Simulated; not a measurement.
# CaC: one candidate of a structure search, part 2 of 3

Aim: relax a trial structure of CaC and see where it ends.

DFT PBE, scalar-relativistic, plane waves, PAW. Earlier steps stand in the parts before.

## 5. Full relaxation

The end of the coarse run is made exact in the group found at a tolerance of 0.06 Å and reduced to its primitive cell. The moments had died out, so spin is switched off.

Contents of input.yaml:

```yaml
crystal:
  lattice:
    - [4.2680389465, 0.0, 0.0]
    - [-2.1340194733, 3.6962301521, 0.0]
    - [0.0, 0.0, 3.980749787]
  atoms:
    - { symbol: Ca, position: [0.3333333333, 0.6666666667, 0.25] }
    - { symbol: Ca, position: [0.6666666667, 0.3333333333, 0.75] }
    - { symbol: C, position: [0.0, 0.0, 0.25] }
    - { symbol: C, position: [0.0, 0.0, 0.75] }
basis:
  ecutwfc: 420
kpoints:
  mp_grid: { grid: [12, 12, 12] }
hamiltonian:
  xc: pbe
scf:
  occupations: { method: gaussian, width: 0.1 }
output:
  forces: true
  stress: true
  eigenvalues: true
  write_density: true
  write_potential: true
  elf: true
  volumetric_format: npy
relax:
  adjacent_minimum: "off"
  f_tol: 0.01
  max_steps: 80
  cell: { stress_tol: 0.05 }
```

Started as:

```console
$ dft run input.yaml --threads 1 --pin off --max-ram 2048MiB --backend cpu --events-out ev --progress --plain --runs-dir out
```

The program printed:

```text
Warning: RAYON_NUM_THREADS=1 ignored (pool sized by the plan → 1); use --threads N
Engine: dft, x86_64-unknown-linux-gnu
Pseudopotentials: kind: paw
Pseudopotential: Ca, paw, valence charge 10, recommended cutoff 420 eV (normal), Ca.paw
Pseudopotential: C, paw, valence charge 4, recommended cutoff 420 eV (normal), C.paw
Functional definition: PBE
  parameter kappa = 0.804
  parameter beta = 0.06672455060314922
  exchange = pbe_x(kappa = kappa, mu = beta*pi^2/3)
  correlation = pbe_c(beta = beta)
Crystal: 4 atoms, lattice volume = 62.799 Å³
Basis set: ecut = 420 eV, 1231 PW (Γ), exchange–correlation on 60×60×54 points (8 copies of the dense FFT grid, shifted against one another)
Bands: 18, of which v1, the nominal top of the filled ones, is band 14 counted from 1 (13 counted from 0)
Symmetry: 24 space group operations
Space group: P63/mmc (ITA 194), of the structure as read, at distance tolerance 4.0e-5 Å
k-points: 133 of 1728
Non-local potential: Ca, projectors of the file, l = 0: 3, l = 1: 2, l = 2: 2
Non-local potential: C, projectors of the file, l = 0: 2, l = 1: 2, l = 2: 1
PAW form: soft (Blöchl's): semilocal exchange-correlation on the pseudo side does not see the compensation charge
PAW one-centre angular grid: Ca, 110 points (default); XC on 64 Gauss nodes
PAW one-centre angular grid: C, 110 points (default); XC on 64 Gauss nodes
Initial density: superposition of atomic densities (neutral atoms: chi_scale 0, normalization atom), corrected by the library's trained network
Initial wavefunctions: pseudopotential atomic-orbital guess
Functional: x = pbe(κ = 0.804, μ = 0.2195149727645171), c = pbe(β = 0.06672455060314922)
SCF iter   1: F=—  HF=-4131.619078 eV  |F-HF|=—  |Δ(HF+E_count)|=         —  Δρ=5.16e-3  dr2=3.62e-2  ethr=1.77e-3  ⟨swp⟩=5.9  Hψ=12705  notcnv=0
preconditioner: auto → Kerker (q_TF=auto, 2.385 Å⁻¹)  [metal: Δε(μ)=0.034 eV  Ē_g=15.301 eV  σ=0.100 eV  W_gap=0.19  n_scr=20 (ndim 8)  ℏωp=23.0 eV  f_vac=0.000  D(μ)=0.80/eV (n_scr^D=0)]
SCF iter   2: F=—  HF=-4131.612604 eV  |F-HF|=—  |Δ(HF+E_count)|=   6.47e-3  Δρ=2.32e-3  dr2=6.87e-3  ethr=1.29e-4  ⟨swp⟩=1.2  Hψ=3486  notcnv=0
SCF iter   3: F=—  HF=-4131.611902 eV  |F-HF|=—  |Δ(HF+E_count)|=   7.02e-4  Δρ=8.86e-4  dr2=4.75e-4  ethr=2.46e-5  ⟨swp⟩=2.0  Hψ=2955  notcnv=0
SCF iter   4: F=—  HF=-4131.611892 eV  |F-HF|=—  |Δ(HF+E_count)|=   1.03e-5  Δρ=2.17e-4  dr2=5.61e-5  ethr=1.70e-6  ⟨swp⟩=2.4  Hψ=3104  notcnv=0
SCF iter   5: F=—  HF=-4131.611934 eV  |F-HF|=—  |Δ(HF+E_count)|=   4.24e-5  Δρ=6.28e-5  dr2=3.33e-6  ethr=2.01e-7  ⟨swp⟩=2.0  Hψ=3158  notcnv=0
SCF iter   6: F=—  HF=-4131.611934 eV  |F-HF|=—  |Δ(HF+E_count)|=   1.83e-7  Δρ=1.03e-5  dr2=1.01e-7  ethr=1.19e-8  ⟨swp⟩=2.0  Hψ=2991  notcnv=0
SCF iter   7: F=-4131.611934 eV  HF=-4131.611934 eV  |F-HF|=7.40e-10  |Δ(HF+E_count)|=   8.14e-9  Δρ=2.01e-6  dr2=2.96e-9  ethr=3.57e-10  ⟨swp⟩=7.6  Hψ=13532  notcnv=0
SCF 1 converged in 7 iterations: F = -4131.611934 eV  dr2 = 2.96e-9
relax step   1: F+E_penalty+E_count = -4131.61193441 eV  Δ(F+E_penalty+E_count) = +0.000e0 eV  max|allowed force component| = 9.483e-17 eV/Å  Δτ_max = 0.0000 Å  P = -2.254 GPa  Ω = 62.799 Å³  (7 SCF iters, dr2 threshold 1.00e-7 eV, accepted)
Crystal: 4 atoms, lattice volume = 61.083 Å³
Basis set: ecut = 420 eV, 1195 PW (Γ), exchange–correlation on 60×60×54 points (8 copies of the dense FFT grid, shifted against one another)
Initial density: handed on by an earlier stage of this run
Initial wavefunctions: those handed on with the density
iter 1 solved again at ethr=4.27e-5 eV; its pass at ethr=3.10e-3 eV (dr2=1.20e-2 eV) is discarded
SCF iter   1: F=—  HF=-4131.727470 eV  |F-HF|=—  |Δ(HF+E_count)|=         —  Δρ=5.26e-3  dr2=1.26e-2  ethr=4.27e-5  ⟨swp⟩=2.1  Hψ=15787  notcnv=0
preconditioner: auto → Kerker (q_TF=auto, 2.396 Å⁻¹)  [metal: Δε(μ)=0.028 eV  Ē_g=15.411 eV  σ=0.100 eV  W_gap=0.15  n_scr=20 (ndim 8)  ℏωp=23.3 eV  f_vac=0.000  D(μ)=0.87/eV (n_scr^D=0)]
SCF iter   2: F=—  HF=-4131.725492 eV  |F-HF|=—  |Δ(HF+E_count)|=   1.98e-3  Δρ=2.88e-3  dr2=3.66e-3  ethr=4.27e-5  ⟨swp⟩=1.6  Hψ=2542  notcnv=0
SCF iter   3: F=—  HF=-4131.724657 eV  |F-HF|=—  |Δ(HF+E_count)|=   8.35e-4  Δρ=5.52e-4  dr2=2.92e-4  ethr=1.31e-5  ⟨swp⟩=1.5  Hψ=2582  notcnv=0
SCF iter   4: F=—  HF=-4131.724656 eV  |F-HF|=—  |Δ(HF+E_count)|=   8.48e-7  Δρ=1.86e-4  dr2=1.40e-5  ethr=1.04e-6  ⟨swp⟩=2.1  Hψ=3070  notcnv=0
SCF iter   5: F=—  HF=-4131.724661 eV  |F-HF|=—  |Δ(HF+E_count)|=   5.19e-6  Δρ=3.28e-5  dr2=4.75e-7  ethr=5.00e-8  ⟨swp⟩=2.9  Hψ=4423  notcnv=0
SCF iter   6: F=-4131.724661 eV  HF=-4131.724661 eV  |F-HF|=5.60e-9  |Δ(HF+E_count)|=   6.57e-8  Δρ=8.50e-6  dr2=4.59e-8  ethr=1.43e-9  ⟨swp⟩=8.7  Hψ=16294  notcnv=0
SCF 2 converged in 6 iterations: F = -4131.724661 eV  dr2 = 4.59e-8
relax step   2: F+E_penalty+E_count = -4131.72466130 eV  Δ(F+E_penalty+E_count) = -1.127e-1 eV  max|allowed force component| = 1.180e-16 eV/Å  Δτ_max = 0.0000 Å  P = -1.624 GPa  Ω = 61.083 Å³  energy of the carried Pulay correction = +8.011e-4 eV  (6 SCF iters, dr2 threshold 4.00e-7 eV, accepted)
Crystal: 4 atoms, lattice volume = 58.765 Å³
Basis set: ecut = 420 eV, 1171 PW (Γ), exchange–correlation on 60×60×54 points (8 copies of the dense FFT grid, shifted against one another)
iter 1 solved again at ethr=9.17e-6 eV; its pass at ethr=3.10e-3 eV (dr2=2.57e-3 eV) is discarded
SCF iter   1: F=—  HF=-4131.739058 eV  |F-HF|=—  |Δ(HF+E_count)|=         —  Δρ=2.78e-3  dr2=2.81e-3  ethr=9.17e-6  ⟨swp⟩=2.1  Hψ=15957  notcnv=0
preconditioner: auto → Kerker (q_TF=auto, 2.411 Å⁻¹)  [metal: Δε(μ)=0.014 eV  Ē_g=15.505 eV  σ=0.100 eV  W_gap=0.08  n_scr=20 (ndim 8)  ℏωp=23.7 eV  f_vac=0.000  D(μ)=1.05/eV (n_scr^D=8)]
SCF iter   2: F=—  HF=-4131.738745 eV  |F-HF|=—  |Δ(HF+E_count)|=   3.13e-4  Δρ=1.63e-3  dr2=1.02e-3  ethr=9.17e-6  ⟨swp⟩=1.0  Hψ=2395  notcnv=0
SCF iter   3: F=—  HF=-4131.738568 eV  |F-HF|=—  |Δ(HF+E_count)|=   1.77e-4  Δρ=1.92e-4  dr2=3.13e-5  ethr=3.65e-6  ⟨swp⟩=2.5  Hψ=4275  notcnv=0
SCF iter   4: F=—  HF=-4131.738614 eV  |F-HF|=—  |Δ(HF+E_count)|=   4.60e-5  Δρ=9.09e-5  dr2=2.89e-6  ethr=1.12e-7  ⟨swp⟩=2.0  Hψ=2942  notcnv=0
SCF iter   5: F=-4131.738616 eV  HF=-4131.738616 eV  |F-HF|=6.47e-9  |Δ(HF+E_count)|=   1.37e-6  Δρ=1.26e-5  dr2=8.22e-8  ethr=1.43e-9  ⟨swp⟩=9.3  Hψ=17860  notcnv=0
SCF 3 converged in 5 iterations: F = -4131.738616 eV  dr2 = 8.22e-8
relax step   3: F+E_penalty+E_count = -4131.73861552 eV  Δ(F+E_penalty+E_count) = -1.395e-2 eV  max|allowed force component| = 1.804e-16 eV/Å  Δτ_max = 0.0000 Å  P = +0.909 GPa  Ω = 58.765 Å³  energy of the carried Pulay correction = +2.614e-3 eV  (5 SCF iters, dr2 threshold 4.00e-7 eV, accepted)
Crystal: 4 atoms, lattice volume = 59.551 Å³
iter 1 solved again at ethr=6.28e-7 eV; its pass at ethr=3.10e-3 eV (dr2=1.76e-4 eV) is discarded
SCF iter   1: F=—  HF=-4131.740647 eV  |F-HF|=—  |Δ(HF+E_count)|=         —  Δρ=7.19e-4  dr2=1.90e-4  ethr=6.28e-7  ⟨swp⟩=2.3  Hψ=15628  notcnv=0
preconditioner: auto → Kerker (q_TF=auto, 2.406 Å⁻¹)  [metal: Δε(μ)=0.029 eV  Ē_g=15.478 eV  σ=0.100 eV  W_gap=0.16  n_scr=20 (ndim 8)  ℏωp=23.6 eV  f_vac=0.000  D(μ)=0.93/eV (n_scr^D=0)]
SCF iter   2: F=—  HF=-4131.740681 eV  |F-HF|=—  |Δ(HF+E_count)|=   3.34e-5  Δρ=4.26e-4  dr2=7.07e-5  ethr=6.28e-7  ⟨swp⟩=1.0  Hψ=2394  notcnv=0
SCF iter   3: F=—  HF=-4131.740675 eV  |F-HF|=—  |Δ(HF+E_count)|=   5.42e-6  Δρ=4.70e-5  dr2=1.65e-6  ethr=2.53e-7  ⟨swp⟩=2.6  Hψ=3973  notcnv=0
SCF iter   4: F=-4131.740676 eV  HF=-4131.740676 eV  |F-HF|=3.58e-8  |Δ(HF+E_count)|=   2.25e-7  Δρ=1.91e-5  dr2=1.34e-7  ethr=1.43e-9  ⟨swp⟩=9.2  Hψ=17059  notcnv=0
SCF 4 converged in 4 iterations: F = -4131.740676 eV  dr2 = 1.34e-7
relax step   4: F+E_penalty+E_count = -4131.74067573 eV  Δ(F+E_penalty+E_count) = -2.060e-3 eV  max|allowed force component| = 4.973e-17 eV/Å  Δτ_max = 0.0000 Å  P = -0.036 GPa  Ω = 59.551 Å³  energy of the carried Pulay correction = +1.955e-3 eV  (4 SCF iters, dr2 threshold 4.00e-7 eV, accepted)
Basis set: ecut = 420 eV, 1171 PW (Γ), exchange–correlation on 60×60×50 points (8 copies of the dense FFT grid, shifted against one another)
Initial wavefunctions: pseudopotential atomic-orbital guess (no wavefunctions were taken with the density)
iter 1 solved again at ethr=4.73e-7 eV; its pass at ethr=3.10e-3 eV (dr2=1.32e-4 eV) is discarded
SCF iter   1: F=—  HF=-4131.739372 eV  |F-HF|=—  |Δ(HF+E_count)|=         —  Δρ=1.14e-4  dr2=1.23e-6  ethr=4.73e-7  ⟨swp⟩=2.9  Hψ=18816  notcnv=0
preconditioner: auto → Kerker (q_TF=auto, 2.406 Å⁻¹)  [metal: Δε(μ)=0.031 eV  Ē_g=15.477 eV  σ=0.100 eV  W_gap=0.17  n_scr=20 (ndim 8)  ℏωp=23.6 eV  f_vac=0.000  D(μ)=0.93/eV (n_scr^D=0)]
SCF iter   2: F=—  HF=-4131.739418 eV  |F-HF|=—  |Δ(HF+E_count)|=   4.59e-5  Δρ=5.93e-5  dr2=2.67e-7  ethr=4.39e-9  ⟨swp⟩=2.6  Hψ=3888  notcnv=0
SCF iter   3: F=—  HF=-4131.739419 eV  |F-HF|=—  |Δ(HF+E_count)|=   1.21e-6  Δρ=9.78e-6  dr2=1.29e-8  ethr=9.53e-10  ⟨swp⟩=2.0  Hψ=3175  notcnv=0
SCF iter   4: F=—  HF=-4131.739419 eV  |F-HF|=—  |Δ(HF+E_count)|=   3.17e-8  Δρ=1.45e-6  dr2=1.04e-9  ethr=4.61e-11  ⟨swp⟩=2.0  Hψ=3193  notcnv=0
SCF iter   5: F=-4131.739419 eV  HF=-4131.739419 eV  |F-HF|=3.64e-12  |Δ(HF+E_count)|=  5.78e-10  Δρ=2.30e-7  dr2=2.62e-11  ethr=1.00e-12  ⟨swp⟩=4.5  Hψ=11841  notcnv=0
SCF 5 converged in 5 iterations: F = -4131.739419 eV  dr2 = 2.62e-11
relax step   5: F+E_penalty+E_count = -4131.73941906 eV  Δ(F+E_penalty+E_count) = +1.257e-3 eV  max|allowed force component| = 6.476e-17 eV/Å  Δτ_max = 0.0000 Å  P = -0.068 GPa  Ω = 59.551 Å³  stress off target by 8.11e-2 GPa  SCF on the basis re-selected at this cell (its energy is not comparable with the rows above)  (5 SCF iters)
basis re-selected at this cell: Δ(F+E_penalty+E_count) = +1.257e-3 eV, ΔP = -0.032 GPa vs the last step (what re-selecting the basis moved, of the pressure what is left beyond the Pulay correction that the steps carried, after the strain that the cell walked since its last selection, with what the two solves' SCF thresholds leave and, on support functions, any second-order correction that the steps lacked; it is no measure of the basis error at this ecutwfc). The dense FFT grid was sized anew with the basis: this SCF ran on 30×30×25 points, the steps before it on 30×30×27, so part of this shift can come from that change (see relax.cell in the input reference). This SCF's stress stands 8.11e-2 GPa from its target on what of the cell is left free (relax.cell.stress_tol is 5.00e-2 GPa) and its largest allowed force component is 6.48e-17 eV/Å (relax.f_tol is 1.00e-2 eV/Å): not within both, so this SCF does not close the relaxation
Crystal: 4 atoms, lattice volume = 59.496 Å³
iter 1 solved again at ethr=1.85e-9 eV; its pass at ethr=3.10e-3 eV (dr2=5.19e-7 eV) is discarded
SCF iter   1: F=—  HF=-4131.739437 eV  |F-HF|=—  |Δ(HF+E_count)|=         —  Δρ=3.97e-5  dr2=5.15e-7  ethr=1.85e-9  ⟨swp⟩=3.3  Hψ=15778  notcnv=0
preconditioner: auto → Kerker (q_TF=auto, 2.406 Å⁻¹)  [metal: Δε(μ)=0.030 eV  Ē_g=15.479 eV  σ=0.100 eV  W_gap=0.17  n_scr=20 (ndim 8)  ℏωp=23.6 eV  f_vac=0.000  D(μ)=0.93/eV (n_scr^D=0)]
SCF iter   2: F=—  HF=-4131.739481 eV  |F-HF|=—  |Δ(HF+E_count)|=   4.37e-5  Δρ=2.28e-5  dr2=1.75e-7  ethr=1.84e-9  ⟨swp⟩=2.0  Hψ=3746  notcnv=0
SCF iter   3: F=-4131.739481 eV  HF=-4131.739481 eV  |F-HF|=2.03e-9  |Δ(HF+E_count)|=   1.95e-8  Δρ=2.92e-6  dr2=3.93e-9  ethr=5.87e-11  ⟨swp⟩=5.8  Hψ=13764  notcnv=0
SCF 6 converged in 3 iterations: F = -4131.739481 eV  dr2 = 3.93e-9
relax step   6: F+E_penalty+E_count = -4131.73948085 eV  Δ(F+E_penalty+E_count) = -6.179e-5 eV  max|allowed force component| = 1.642e-16 eV/Å  Δτ_max = 0.0000 Å  P = +0.001 GPa  Ω = 59.496 Å³  energy of the carried Pulay correction = +4.971e-5 eV  (3 SCF iters, dr2 threshold 1.64e-8 eV, accepted)
iter 1 solved again at ethr=5.13e-7 eV; its pass at ethr=3.10e-3 eV (dr2=1.44e-4 eV) is discarded
SCF iter   1: F=—  HF=-4131.739394 eV  |F-HF|=—  |Δ(HF+E_count)|=         —  Δρ=4.68e-6  dr2=7.51e-9  ethr=5.13e-7  ⟨swp⟩=2.9  Hψ=18795  notcnv=0
eigensolver tolerance schedule: the retry pair's looser diagonalisation over-reported the residual by 19116.45 of it (diagonalisation noise at an unbounded share of the residual, at the tolerance the schedule requests for it); recorded, not acted on — ethr = c·dr2/N_el stays at c = 1.0e-1
SCF iter   2: F=—  HF=-4131.739438 eV  |F-HF|=—  |Δ(HF+E_count)|=   4.37e-5  Δρ=2.55e-6  dr2=1.96e-9  ethr=2.68e-11  ⟨swp⟩=3.3  Hψ=5192  notcnv=0
SCF iter   3: F=—  HF=-4131.739438 eV  |F-HF|=—  |Δ(HF+E_count)|=   1.25e-9  Δρ=1.34e-6  dr2=6.38e-10  ethr=6.99e-12  ⟨swp⟩=1.0  Hψ=2394  notcnv=0
SCF iter   4: F=-4131.739438 eV  HF=-4131.739438 eV  |F-HF|=9.09e-12  |Δ(HF+E_count)|=  5.17e-10  Δρ=1.76e-7  dr2=6.14e-12  ethr=1.00e-12  ⟨swp⟩=4.0  Hψ=11526  notcnv=0
SCF 7 converged in 4 iterations: F = -4131.739438 eV  dr2 = 6.14e-12
relax step   7: F+E_penalty+E_count = -4131.73943760 eV  Δ(F+E_penalty+E_count) = +4.325e-5 eV  max|allowed force component| = 1.434e-16 eV/Å  Δτ_max = 0.0000 Å  P = -0.000 GPa  Ω = 59.496 Å³  stress off target by 2.89e-4 GPa  SCF on the basis re-selected at this cell (its energy is not comparable with the rows above)  (4 SCF iters)
basis re-selected at this cell: Δ(F+E_penalty+E_count) = +4.325e-5 eV, ΔP = -0.001 GPa vs the last step (what re-selecting the basis moved, of the pressure what is left beyond the Pulay correction that the steps carried, after the strain that the cell walked since its last selection, with what the two solves' SCF thresholds leave and, on support functions, any second-order correction that the steps lacked; it is no measure of the basis error at this ecutwfc). This SCF's stress stands 2.89e-4 GPa from its target on what of the cell is left free (relax.cell.stress_tol is 5.00e-2 GPa) and its largest allowed force component is 1.43e-16 eV/Å (relax.f_tol is 1.00e-2 eV/Å): within both
SCF converged after 4 iterations
Free energy (F): -4131.739438 eV
Harris-Foulkes:  -4131.739438 eV  (|F-HF|=9.09e-12)
Internal energy: -4131.734789 eV  (E = F + TS)
E sigma→0 (E₀):  -4131.737113 eV
Entropy (-TS):   -0.004649 eV (-1.162 meV/atom)
Fermi energy:    10.093076 eV
--- Per-component energies (eV) ---
  E_band       = -197.337170
  E_kinetic    = 727.874793
  E_local      = -1382.467500  (includes V_loc(G=0)·N_el)
  E_nonlocal   = 182.349415
  E_hartree    = 438.207498
  E_xc         = -370.814418
  E_vxc        = -461.911825  (∫ρ·V_xc dr)
  E_paw        = -1913.031383  (= ΣΔE_a)
  E_vpaw       = -139.597009  (= ΣTr[D̂ρ^β])
  E_aug_tail   = -0.000004  (compensation charges beyond the density's cutoff)
  E_ewald      = -1813.853190
  E_smearing   = -0.004649  (= −TS)
  E_closure    = 0.000000  (closes the sum)
  Σ components = -4131.739438   (vs F -4131.739438, Δ=0.00e0)
--- Forces (eV/Å), atoms counted from 1 ---
  atom   1  Ca     0.00000000     0.00000000    -0.00000000
  atom   2  Ca    -0.00000000    -0.00000000     0.00000000
  atom   3  C     -0.00000000    -0.00000000     0.00000000
  atom   4  C      0.00000000     0.00000000    -0.00000000
  max |Σ_I F_I| component: 5.55e-17 eV/Å
--- Stress (GPa, compression-positive) ---
       -0.000289       0.000000       0.000000
        0.000000      -0.000289      -0.000000
        0.000000      -0.000000       0.000177
  P = ⅓ Tr σ = -0.0001 GPa (-0.001 kbar)
--- Band table (eV; the first three rows and the last of 133) ---
  k-point 0: bands = ["-30.5278", "-30.2856", "-11.7929", "-11.7118", "-11.7118", "-11.2743", "-11.2743", "-11.2438", "-2.7925", "4.9586", "5.3767", "6.3092", "6.3092", "10.1626", "11.2219", "11.2219", "11.8465", "13.3897"]
  k-point 1: bands = ["-30.5231", "-30.2891", "-11.7937", "-11.7035", "-11.7035", "-11.2808", "-11.2808", "-11.2644", "-2.7296", "3.9656", "6.3533", "6.3533", "6.4410", "10.2781", "11.0077", "11.0077", "11.9751", "13.3771"]
  k-point 2: bands = ["-30.5094", "-30.2995", "-11.7941", "-11.6794", "-11.6794", "-11.3221", "-11.3001", "-11.3001", "-2.5424", "2.8693", "6.4858", "6.4858", "7.7462", "10.4773", "10.4773", "10.6164", "12.3513", "13.3531"]
  k-point 132: bands = ["-30.3925", "-30.3925", "-11.9722", "-11.9722", "-11.5652", "-11.5652", "-11.1977", "-11.1977", "-0.3514", "-0.3514", "7.5921", "7.5921", "8.5455", "8.5455", "12.5998", "12.5998", "13.1132", "13.1132"]
--- Relaxed structure (5 steps of the walk, 5 accepted, 2 SCFs on fresh bases) ---
  F+E_penalty+E_count = -4131.73943760 eV   max|allowed force component| = 1.434e-16 eV/Å   (the final SCF, on the basis selected at the relaxed cell)
  cell:  # Å, volume = 59.4961 Å³
    - [4.29274243453699, 2.9034447811106684e-11, -4.555137632430262e-18]
    - [-2.14637121729364, 3.7176240001979743, 2.2775688162418127e-18]
    - [-4.2485233586498625e-18, -4.500541093801136e-34, 3.7281053553797436]
  atoms:
    - { symbol: Ca, position: [0.3333333333333333, 0.6666666666666667, 0.24999999999999997] }
    - { symbol: Ca, position: [0.6666666666666667, 0.33333333333333326, 0.7499999999999999] }
    - { symbol: C, position: [3.851859888774472e-34, -6.513156195317199e-36, 0.24999999999999997] }
    - { symbol: C, position: [-9.62964972193618e-35, 2.1710520653392826e-36, 0.7499999999999999] }
```

Run time: 27 s. Hardware: 1 thread of Intel Xeon 6975P-C (Granite Rapids), shared host; peak memory 0.44 GiB.

Relaxation path:

```
step  E - E(step 1) (eV/cell)  largest force component (eV/Å)  pressure (GPa)  volume (Å³)
   1                   0.0000                          0.0000           -2.25        62.80
   2                  -0.1127                          0.0000           -1.62        61.08
   3                  -0.1267                          0.0000            0.91        58.76
   4                  -0.1287                          0.0000           -0.04        59.55
   5                  -0.1275                          0.0000           -0.07        59.55
   6                  -0.1275                          0.0000            0.00        59.50
   7                  -0.1275                          0.0000            0.00        59.50
```

Step 1 is the start. Steps 5, 7 each repeat the geometry before them on a plane-wave basis chosen anew, so the energy can jump there without any move.

|  | before | after | change |
| --- | --- | --- | --- |
| a (Å) | 4.268 | 4.293 | +0.6 % |
| b (Å) | 4.268 | 4.293 | +0.6 % |
| c (Å) | 3.981 | 3.728 | -6.3 % |
| volume (Å³/atom) | 15.70 | 14.87 | -5.3 % |
| shortest distance (Å) | 1.990 | 1.864 | -6.3 % |
| space group (0.01 Å) | P6_3/mmc | P6_3/mmc | same |

The run keeps the 24 symmetry operations of the start, so it could not have lowered the symmetry.

Density in a lattice plane of the grid's cell (edges 4.29 and 4.29 Å, at 0.250 of the third edge), which holds Ca and C.

Ten even steps from '0' (0.07 e/Å³) to '9' (6.62 e/Å³):
```
221100000000000000001122
211000000011000000001122
110000011222210000001111
000000124554310000000110
000001357875310000000000
000013689985310000000000
000125899974200000000000
000136888742000000000000
000135665320000000000000
000123332100000000000000
000011110000000000000000
000000000000000000000000
000000000000000000000000
000000000000000000000000
000000000000000000000000
001100000000000000000000
111110000000000000000001
222110000000000000000011
222210000000000000000112
222110000000000000001122
```
Columns run along the first of these edges and rows up along the second, over one cell in 24 and 20 even steps from the bottom left corner. Atoms in the plane (fractional): Ca at (0.33, 0.67), C at (0.00, 1.00).

ELF in the same plane.

Ten even steps from ' ' (0.03) to '@' (0.87):
```
::++%%@@@@##==..  ..::::::....  ::==##@@@@%%++::
##%%@@%%**--....--++####**==::....==##@@@@%%##**
@@@@%%**::..::++##@@@@@@%%**--....==##@@@@@@@@@@
@@%%++::..--**%%@@@@@@@@@@##--....==##@@@@@@@@@@
##==::..==##@@@@@@@@@@@@@@##--....==##@@@@@@@@@@
==....--##@@@@@@%%%%@@@@@@**::..::++##%%@@@@%%##
..  ::**@@@@@@%%%%@@@@@@%%++....::++##%%%%##**==
  ..++%%@@@@@@@@@@@@@@@@**::  ..--++******++==..
  ::**%%@@@@@@@@@@@@@@**::    ..--==++++==--..  
  ::++%%@@@@@@@@@@%%++::    ..::--======--::..  
  ..--++**####**++--..    ....::--------::..    
    ....::::::....      ..::::----------::....  
....................::::::----------------::::::
======----================------------==========
##################****++==----------==++**######
@@@@@@@@@@@@@@@@%%##**++==--::----==++**##%%@@@@
@@@@@@@@@@@@@@@@%%##++==::::::::--==**%%@@@@@@@@
##**##%%@@@@@@@@%%**==::........--++##%%@@@@@@@@
::::++%%@@@@@@%%++--..        ..::++##@@@@@@%%++
  ..**%%@@@@##++::              ::++##@@@@%%**..
```
Columns run along the first of these edges and rows up along the second, over one cell in 24 and 20 even steps from the bottom left corner. Atoms in the plane (fractional): Ca at (0.33, 0.67), C at (0.00, 1.00).

Both are smooth fields of the valence electrons: close to the nuclei they are not physical.

Outside the cores ELF peaks at 0.88 beside C, off the lines to its neighbours, 0.9 Å from C.

(Part 2 of 3 ends here.)
